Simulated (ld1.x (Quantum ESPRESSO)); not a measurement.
**A TM potential for Sr, from input to tests**

Task: generate the file, and judge it by its errors in other configurations, its logarithmic derivatives, its ghosts and its cutoff.

Method: ld1.x (Quantum ESPRESSO) 7.5, PBEsol, scalar-relativistic.

### 1 The atom and the settings

Typed settings, in words:

| Property | Result |
| --- | --- |
| element | strontium (Sr, Z = 38) |
| type | norm-conserving Troullier–Martins (Kleinman–Bylander form) |
| frozen core | [Kr] |
| valence charge | 2 |
| reference configuration | 4d0 5s1.75 5p0 (charge +0.25) |
| partial waves | 5p (bound, empty): rc 3.00 bohr; 4d (bound, empty): rc 3.55 bohr; 5s (bound): rc 3.70 bohr |
| local potential | the s channel |
| core correction | a·sin(br)/r model core inside 2.20 bohr |

An earlier all-electron run gives the scale for the radii.

All-electron outer shells of the reference configuration (PBEsol, scalar-relativistic, ld1.x):

```json
{"shell": "4s", "level (eV)": "-42.34", "outermost node (bohr)": "0.59", "outermost maximum (bohr)": "1.19"}
{"shell": "4p", "level (eV)": "-24.26", "outermost node (bohr)": "0.61", "outermost maximum (bohr)": "1.33"}
{"shell": "5s", "level (eV)": "-4.68", "outermost node (bohr)": "1.65", "outermost maximum (bohr)": "3.62"}
{"shell": "4d", "level (eV)": "-2.56", "outermost node (bohr)": "0.65", "outermost maximum (bohr)": "2.09"}
{"shell": "5p", "level (eV)": "-2.24", "outermost node (bohr)": "1.95", "outermost maximum (bohr)": "4.65"}
```

### 2 Generating the potential

Sr.in reads:

```
 &input
   title='Sr', zed=38., rel=1, dft='PBESOL', iswitch=3,
   config='[Kr] 4d0 5s1.75 5p0',
   nld=3, rlderiv=4.00, eminld=-2.0, emaxld=5.0, deld=0.02
 /
 &inputp
   pseudotype=2, tm=.true., lloc=0,
   nlcc=.true., rcore=2.20,
   file_pseudopw='Sr.UPF', file_wfcaegen='ae.wfc', file_wfcncgen='nc.wfc', file_beta='beta', file_chi='chi'
 /
3
5P  2  1   0.00   0.00  3.00  3.00  0.0
4D  3  2   0.00   0.00  3.55  3.55  0.0
5S  1  0   1.75   0.00  3.70  3.70  0.0
 &test
   configts(1)='4d0 5s1.75 5p0'
 /
```

Command:

```
ld1.x < Sr.in > Sr.out
```

The output, Sr.out (without the banner and most projector matrices):

```text
     Program LD1 v.7.5
     --------------------------- All-electron run ----------------------------

     Sr
     scalar relativistic calculation

     atomic number is 38.00
     dft =PBESOL   lsd =0 sic =0 latt =0  beta=0.20 tr2=1.0E-14
     Exchange-correlation= PBESOL
                           (   1   4  10   8   0   0   0)
     mesh =1221 r(mesh) = 100.72700 a.u. xmin = -7.00 dx = 0.01250
     1 Ry =  13.60569312 eV, c = 137.03599908

     n l     nl                  e(Ry)          e(Ha)          e(eV)
     1 0     1S 1( 2.00)     -1170.6725      -585.3363    -15927.8113
     2 0     2S 1( 2.00)      -158.6185       -79.3093     -2158.1152
     2 1     2P 1( 6.00)      -140.9861       -70.4931     -1918.2137
     3 0     3S 1( 2.00)       -24.6050       -12.3025      -334.7685
     3 1     3P 1( 6.00)       -18.9167        -9.4583      -257.3746
     4 0     4S 1( 2.00)        -3.1119        -1.5559       -42.3393
     4 1     4P 1( 6.00)        -1.7834        -0.8917       -24.2647
     3 2     3D 1(10.00)        -9.5175        -4.7588      -129.4925
     4 2     4D 1( 0.00)        -0.1878        -0.0939        -2.5554
     5 0     5S 1( 1.75)        -0.3443        -0.1722        -4.6847
     5 1     5P 1( 0.00)        -0.1648        -0.0824        -2.2424

     final scf error:  7.1E-15 reached in  28 iterations

     Etot =   -6355.076547 Ry,   -3177.538274 Ha,  -86465.221278 eV

     Ekin =    6516.490733 Ry,    3258.245366 Ha,   88661.373151 eV
     Encl =  -15305.272266 Ry,   -7652.636133 Ha, -208238.837611 eV
     Eh   =    2639.587629 Ry,    1319.793814 Ha,   35913.419248 eV
     Exc  =    -205.882643 Ry,    -102.941322 Ha,   -2801.176066 eV

     normalization and overlap integrals

     s(1S/1S) =  1.000000  <r> =   0.0392  <r2> =    0.0021  r(max) =   0.0257
     s(2S/2S) =  1.000000  <r> =   0.1726  <r2> =    0.0351  r(max) =   0.1459
     s(2P/2P) =  1.000000  <r> =   0.1504  <r2> =    0.0277  r(max) =   0.1165
     s(3S/3S) =  1.000000  <r> =   0.4924  <r2> =    0.2784  r(max) =   0.4382
     s(3P/3P) =  1.000000  <r> =   0.4988  <r2> =    0.2905  r(max) =   0.4328
     s(4S/4S) =  1.000000  <r> =   1.3565  <r2> =    2.0926  r(max) =   1.1911
     s(4P/4P) =  1.000000  <r> =   1.5664  <r2> =    2.8305  r(max) =   1.3330
     s(3D/3D) =  1.000000  <r> =   0.4984  <r2> =    0.3030  r(max) =   0.3772
     s(4D/4D) =  1.000000  <r> =   3.2502  <r2> =   13.4132  r(max) =   2.0905
     s(5S/5S) =  1.000000  <r> =   4.1935  <r2> =   19.9476  r(max) =   3.6234
     s(5P/5P) =  1.000000  <r> =   5.5068  <r2> =   34.6298  r(max) =   4.6525

     ------------------------ End of All-electron run ------------------------

     --------------------- Generating NC pseudopotential ---------------------

      Generating local pot.: lloc=0, matching radius rcloc =   3.7000

      Computing core charge for nlcc:

       r > 2.23 : true rho core
       r < 2.23 : rho core = a sin(br)/r    a=   1.90  b=   1.20

      Integrated core pseudo-charge :   4.62

      Wfc   5P  rcut= 2.967  Using Troullier-Martins method

      Wfc   4D  rcut= 3.534  Using Troullier-Martins method

     ------------------- End of pseudopotential generation -------------------

     [... the all-electron block is printed once more ...]


     Computing logarithmic derivative in   3.97961
     Computing logarithmic derivative in   3.97961
     Computing the partial wave expansion
       no projector for channel:   0
     R is outside the sphere for l=    1 j= 0.00
     R is outside the sphere for l=    2 j= 0.00

     ---------------------- Testing the pseudopotential ----------------------

     Sr
     scalar relativistic calculation

     atomic number is 38.00   valence charge is  2.00
     dft =PBESOL   lsd =0 sic =0 latt =0  beta=0.20 tr2=1.0E-14
     mesh =1221 r(mesh) = 100.72700 xmin = -7.00 dx = 0.01250

     n l     nl             e AE (Ry)        e PS (Ry)    De AE-PS (Ry)
     3 2     4D   1( 0.00)       -0.18782       -0.18782       -0.00000
     1 0     5S   1( 1.75)       -0.34432       -0.34432        0.00000
     2 1     5P   1( 0.00)       -0.16482       -0.16482       -0.00000

     eps = 1.8E-15  iter =  9

     Etot =   -6355.076547 Ry,   -3177.538274 Ha,  -86465.221278 eV
     Etotps =    -4.443933 Ry,      -2.221967 Ha,     -60.462790 eV

     Ekin =       0.268129 Ry,       0.134065 Ha,       3.648083 eV
     Encl =      -1.549120 Ry,      -0.774560 Ha,     -21.076849 eV
     Ehrt =       0.656485 Ry,       0.328243 Ha,       8.931934 eV
     Ecxc =      -3.819428 Ry,      -1.909714 Ha,     -51.965959 eV
     (Ecc =      -3.280302 Ry,      -1.640151 Ha,     -44.630783 eV)

     ---------------------- End of pseudopotential test ----------------------
```

Wall time 2.8 s (1 thread of Neoverse-N1, shared host). This counts the later configuration tests of the new file too.

Partial waves on a coarse radial grid (AE all-electron, PS pseudo):

```csv
r (bohr),5s AE,5s PS,5p AE,5p PS
0.185,-0.0274,0.0126,0.0048,0.0129
0.370,0.1513,0.0258,0.1114,0.0468
0.555,0.0245,0.0403,0.0304,0.0894
0.740,-0.1485,0.0568,-0.0868,0.1258
0.925,-0.2418,0.0760,-0.1672,0.1458
1.110,-0.2469,0.0988,-0.1987,0.1480
1.295,-0.1890,0.1258,-0.1897,0.1384
1.480,-0.0961,0.1579,-0.1526,0.1254
1.665,0.0103,0.1953,-0.0986,0.1156
1.850,0.1161,0.2379,-0.0364,0.1129
2.035,0.2133,0.2847,0.0283,0.1198
2.220,0.2980,0.3340,0.0918,0.1380
2.405,0.3688,0.3833,0.1517,0.1688
2.590,0.4259,0.4296,0.2069,0.2104
2.775,0.4705,0.4702,0.2568,0.2570
2.960,0.5038,0.5030,0.3014,0.3014
3.145,0.5273,0.5268,0.3405,0.3405
3.330,0.5421,0.5420,0.3744,0.3744
3.515,0.5493,0.5493,0.4030,0.4030
3.700,0.5500,0.5500,0.4266,0.4266
3.885,0.5450,0.5450,0.4453,0.4453
4.070,0.5354,0.5354,0.4595,0.4595
4.255,0.5218,0.5218,0.4694,0.4694
4.440,0.5051,0.5051,0.4753,0.4753
4.625,0.4858,0.4858,0.4777,0.4777
4.810,0.4648,0.4648,0.4768,0.4768
```

### 3 Transferability test

Sr.test.in reads:

```
 &input
   title='Sr', zed=38., rel=1, dft='PBESOL', iswitch=2,
   config='[Kr] 4d0 5s1.75 5p0'
 /
 &test
   file_pseudo='Sr.UPF', nconf=8,
   configts(1)='4d0 5s1.75 5p0',
   configts(2)='4d0 5s2 5p0',
   configts(3)='4d0 5s1 5p0',
   configts(4)='4d0 5s1.5 5p0',
   configts(5)='4d1 5s1 5p0',
   configts(6)='4d1 5s0 5p0',
   configts(7)='4d0 5s0 5p2',
   configts(8)='4d0 5s0 5p1'
 /
```

Command:

```
ld1.x < Sr.test.in > Sr.test.out
```

Sr.test.out, the pseudopotential blocks:

```text
     ---------------------- Testing the pseudopotential ----------------------

     Sr
     scalar relativistic calculation

     atomic number is 38.00   valence charge is  2.00
     dft =PBESOL   lsd =0 sic =0 latt =0  beta=0.20 tr2=1.0E-14
     mesh =1221 r(mesh) = 100.72700 xmin = -7.00 dx = 0.01250

     n l     nl             e AE (Ry)        e PS (Ry)    De AE-PS (Ry)
     3 2     4D   1( 0.00)       -0.18782       -0.18782       -0.00000
     1 0     5S   1( 1.75)       -0.34432       -0.34432        0.00000
     2 1     5P   1( 0.00)       -0.16482       -0.16482       -0.00000

     eps = 1.8E-15  iter =  9

     Etot =   -6355.076547 Ry,   -3177.538274 Ha,  -86465.221278 eV
     Etotps =    -4.443933 Ry,      -2.221967 Ha,     -60.462790 eV

     Ekin =       0.268129 Ry,       0.134065 Ha,       3.648083 eV
     Encl =      -1.549120 Ry,      -0.774560 Ha,     -21.076849 eV
     Ehrt =       0.656485 Ry,       0.328243 Ha,       8.931934 eV
     Ecxc =      -3.819428 Ry,      -1.909714 Ha,     -51.965959 eV
     (Ecc =      -3.280302 Ry,      -1.640151 Ha,     -44.630783 eV)

     ---------------------- End of pseudopotential test ----------------------

     ---------------------- Testing the pseudopotential ----------------------

     Sr
     [...]
     n l     nl             e AE (Ry)        e PS (Ry)    De AE-PS (Ry)
     3 2     4D   1( 0.00)       -0.09461       -0.09449       -0.00012
     1 0     5S   1( 2.00)       -0.25989       -0.25987       -0.00002
     2 1     5P   1( 0.00)       -0.09321       -0.09329        0.00008

     eps = 1.2E-15  iter =  9

     Etot =   -6355.151999 Ry,   -3177.575999 Ha,  -86466.247847 eV
     Etotps =    -4.519386 Ry,      -2.259693 Ha,     -61.489381 eV
     dEtot_ae =      -0.075451 Ry
     dEtot_ps =      -0.075453 Ry,   Delta E=       0.000002 Ry

     [...]
     ---------------------- End of pseudopotential test ----------------------

     ---------------------- Testing the pseudopotential ----------------------

     Sr
     [...]
     n l     nl             e AE (Ry)        e PS (Ry)    De AE-PS (Ry)
     3 2     4D   1( 0.00)       -0.49912       -0.50072        0.00160
     1 0     5S   1( 1.00)       -0.61304       -0.61410        0.00106
     2 1     5P   1( 0.00)       -0.39695       -0.39741        0.00046

     eps = 6.2E-15  iter = 10

     Etot =   -6354.718679 Ry,   -3177.359339 Ha,  -86460.352225 eV
     Etotps =    -4.085781 Ry,      -2.042891 Ha,     -55.589885 eV
     dEtot_ae =       0.357869 Ry
     dEtot_ps =       0.358152 Ry,   Delta E=      -0.000283 Ry

     [...]
     ---------------------- End of pseudopotential test ----------------------

     ---------------------- Testing the pseudopotential ----------------------

     Sr
     [...]
     n l     nl             e AE (Ry)        e PS (Ry)    De AE-PS (Ry)
     3 2     4D   1( 0.00)       -0.28677       -0.28704        0.00027
     1 0     5S   1( 1.50)       -0.43179       -0.43192        0.00013
     2 1     5P   1( 0.00)       -0.23991       -0.23989       -0.00002

     eps = 3.8E-15  iter =  9

     Etot =   -6354.979599 Ry,   -3177.489799 Ha,  -86463.902224 eV
     Etotps =    -4.346962 Ry,      -2.173481 Ha,     -59.143424 eV
     dEtot_ae =       0.096949 Ry
     dEtot_ps =       0.096972 Ry,   Delta E=      -0.000023 Ry

     [...]
     ---------------------- End of pseudopotential test ----------------------

     ---------------------- Testing the pseudopotential ----------------------

     Sr
     [...]
     n l     nl             e AE (Ry)        e PS (Ry)    De AE-PS (Ry)
     3 2     4D   1( 1.00)       -0.06650       -0.06491       -0.00158
     1 0     5S   1( 1.00)       -0.24207       -0.24355        0.00148
     2 1     5P   1( 0.00)       -0.08849       -0.09002        0.00153

     eps = 4.5E-15  iter = 16

     Etot =   -6354.980584 Ry,   -3177.490292 Ha,  -86463.915635 eV
     Etotps =    -4.345989 Ry,      -2.172995 Ha,     -59.130194 eV
     dEtot_ae =       0.095963 Ry
     dEtot_ps =       0.097944 Ry,   Delta E=      -0.001981 Ry

     [...]
     ---------------------- End of pseudopotential test ----------------------

     ---------------------- Testing the pseudopotential ----------------------

     Sr
     [...]
     n l     nl             e AE (Ry)        e PS (Ry)    De AE-PS (Ry)
     3 2     4D   1( 1.00)       -0.40395       -0.39929       -0.00466
     1 0     5S   1( 0.00)       -0.54361       -0.54452        0.00090
     2 1     5P   1( 0.00)       -0.34352       -0.34425        0.00073

     eps = 3.4E-15  iter =  7

     Etot =   -6354.591176 Ry,   -3177.295588 Ha,  -86458.617461 eV
     Etotps =    -3.955415 Ry,      -1.977708 Ha,     -53.816165 eV
     dEtot_ae =       0.485372 Ry
     dEtot_ps =       0.488518 Ry,   Delta E=      -0.003146 Ry

     [...]
     ---------------------- End of pseudopotential test ----------------------

     ---------------------- Testing the pseudopotential ----------------------

     Sr
     [...]
     n l     nl             e AE (Ry)        e PS (Ry)    De AE-PS (Ry)
     3 2     4D   1( 0.00)       -0.21919       -0.22114        0.00195
     1 0     5S   1( 0.00)       -0.34642       -0.34778        0.00136
     2 1     5P   1( 2.00)       -0.16584       -0.16582       -0.00001

     eps = 3.6E-15  iter = 13

     Etot =   -6354.804952 Ry,   -3177.402476 Ha,  -86461.526038 eV
     Etotps =    -4.171117 Ry,      -2.085559 Ha,     -56.750940 eV
     dEtot_ae =       0.271595 Ry
     dEtot_ps =       0.272816 Ry,   Delta E=      -0.001221 Ry

     [...]
     ---------------------- End of pseudopotential test ----------------------

     ---------------------- Testing the pseudopotential ----------------------

     Sr
     [...]
     n l     nl             e AE (Ry)        e PS (Ry)    De AE-PS (Ry)
     3 2     4D   1( 0.00)       -0.56248       -0.56558        0.00309
     1 0     5S   1( 0.00)       -0.65671       -0.65925        0.00254
     2 1     5P   1( 1.00)       -0.44268       -0.44344        0.00076

     eps = 2.1E-16  iter =  8

     Etot =   -6354.503787 Ry,   -3177.251893 Ha,  -86457.428472 eV
     Etotps =    -3.869673 Ry,      -1.934836 Ha,     -52.649577 eV
     dEtot_ae =       0.572761 Ry
     dEtot_ps =       0.574261 Ry,   Delta E=      -0.001500 Ry

     [...]
     ---------------------- End of pseudopotential test ----------------------
```

Excitation and ionisation energies from 4d0 5s1.75 5p0, with the error of the potential. The frozen-core shift comes from a second all-electron run, not shown, with the core orbitals held at their reference shape; it is that run's ΔE less the relaxed one.

```csv
valence configuration,charge,ΔE all-electron (eV),error AE − PS (meV),frozen-core shift (meV)
4d0 5s2 5p0,0,-1.027,0.0,+0.3
4d0 5s1 5p0,+1,4.869,-3.9,+8.2
4d0 5s1.5 5p0,+0.5,1.319,-0.3,+0.7
4d1 5s1 5p0,0,1.306,-27,+23
4d1 5s0 5p0,+1,6.604,-43,+27
4d0 5s0 5p2,0,3.695,-17,+20
4d0 5s0 5p1,+1,7.793,-20,+36
```

### 4 Logarithmic derivatives

Taken from the files of the generation run. The phase is arctan(r·u′/u) with u = r·R, unwrapped, with energies in Ry. A pole is an energy at which the radial function vanishes at the test radius. The pseudo phase is shifted by a multiple of π to meet the all-electron one at the reference energy. Levels narrower than the energy grid can be missing from the poles. The last column is the largest difference on the grid between −1 and +1 Ry.

| channel | radius (bohr) | reference (Ry) | poles AE | poles PS | window around the reference with phases within 0.05 rad (Ry) | largest difference near zero (rad) |
| --- | --- | --- | --- | --- | --- | --- |
| s | 3.98 | -0.34 | 0.51, 4.26 | 0.46, 2.72 | below 0.9 | 0.041 |
| p | 3.98 | -0.16 | -1.77, 1.15 | 1.00, 4.62 | -1.7 to 1.3 | 0.032 |
| d | 3.98 | -0.19 | 0.06, 2.47 | 0.07, 3.28 | below 0.5 | 0.306 |

Phases (rad) along the scan:

```csv
E (Ry),d AE,d PS,p AE,p PS
-2.00,1.385,1.385,1.347,-1.767
-1.52,1.353,1.354,-1.780,-1.802
-1.04,1.296,1.298,-1.857,-1.866
-0.56,1.120,1.125,-2.014,-2.019
-0.08,-1.326,-1.322,-2.827,-2.829
0.40,-1.809,-1.776,-4.379,-4.406
0.88,-2.419,-2.114,-4.645,-4.678
1.36,-4.264,-3.654,-4.753,-4.807
1.84,-4.583,-4.424,-4.845,-4.982
2.32,-4.690,-4.590,-5.003,-5.927
2.80,-4.760,-4.665,-5.840,-7.502
3.28,-4.836,-4.713,-7.474,-7.709
3.76,-4.988,-4.752,-7.703,-7.785
4.24,-5.999,-4.792,-7.783,-7.828
4.72,-7.538,-4.844,-7.830,-7.860
```

### 5 Cutoff and ghost test in a Bessel basis

A separate test, outside the generator: the pseudo-atom's Hamiltonian at the reference potential is diagonalised in spherical Bessel functions j_l(qr) that vanish at 20 bohr, with q² up to the cutoff.

All-electron valence levels (Ry): 5p -0.1648, 4d -0.1878, 5s -0.3443. The lowest levels of each channel (Ry) by cutoff; the last column sums, over occupied levels, occupation times the distance from the level at 400 Ry. A positive value at high cutoff is not a bound level.

```csv
cutoff (Ry),p #1,p #2,d #1,s #1,f #1,Σ f·Δε (mRy)
6,-0.2923,-0.0225,-0.0958,-0.3433,0.0545,1.8
8,-0.6608,-0.0730,-0.1497,-0.3442,0.0545,0.3
10,-1.7456,-0.1364,-0.1743,-0.3443,0.0545,0.1
12,-2.6500,-0.1550,-0.1845,-0.3443,0.0545,0.1
400,-3.6676,-0.1648,-0.1878,-0.3443,0.0545,0.0
```

The sum stays within 10 mRy from 6 Ry or less and within 1 mRy from 8 Ry. The sum leaves out empty levels, which can need more. Ghost test: ghost state, bound below the all-electron valence or empty levels of the same l: p at -49.9 eV.

### 6 What came out

| quantity | value |
| --- | --- |
| cutoffs for 10 and 1 mRy, occupied levels | 6 Ry or less and 8 Ry |
| bound ghosts | p at -49.90 eV |
| largest test error (AE − PS) | -43 meV, for 4d1 5s0 5p0 |
| largest phase difference near zero energy, channels read | 0.306 rad |

What this shows: It has a bound ghost (p), a state that the atom doesn't have, and that rules the file out. The worst unpolarised test, 4d1 5s0 5p0, is off by 43 meV on 6.6 eV; by total energies transferability rates as fair. Freezing the core accounts for most of it. It counts as soft on the atom at that tolerance, with 6 Ry or less needed at the looser tolerance. That counts occupied waves only; other projectors can need more. Near zero energy the largest phase difference among the channels read is 0.31 rad, in the d channel.
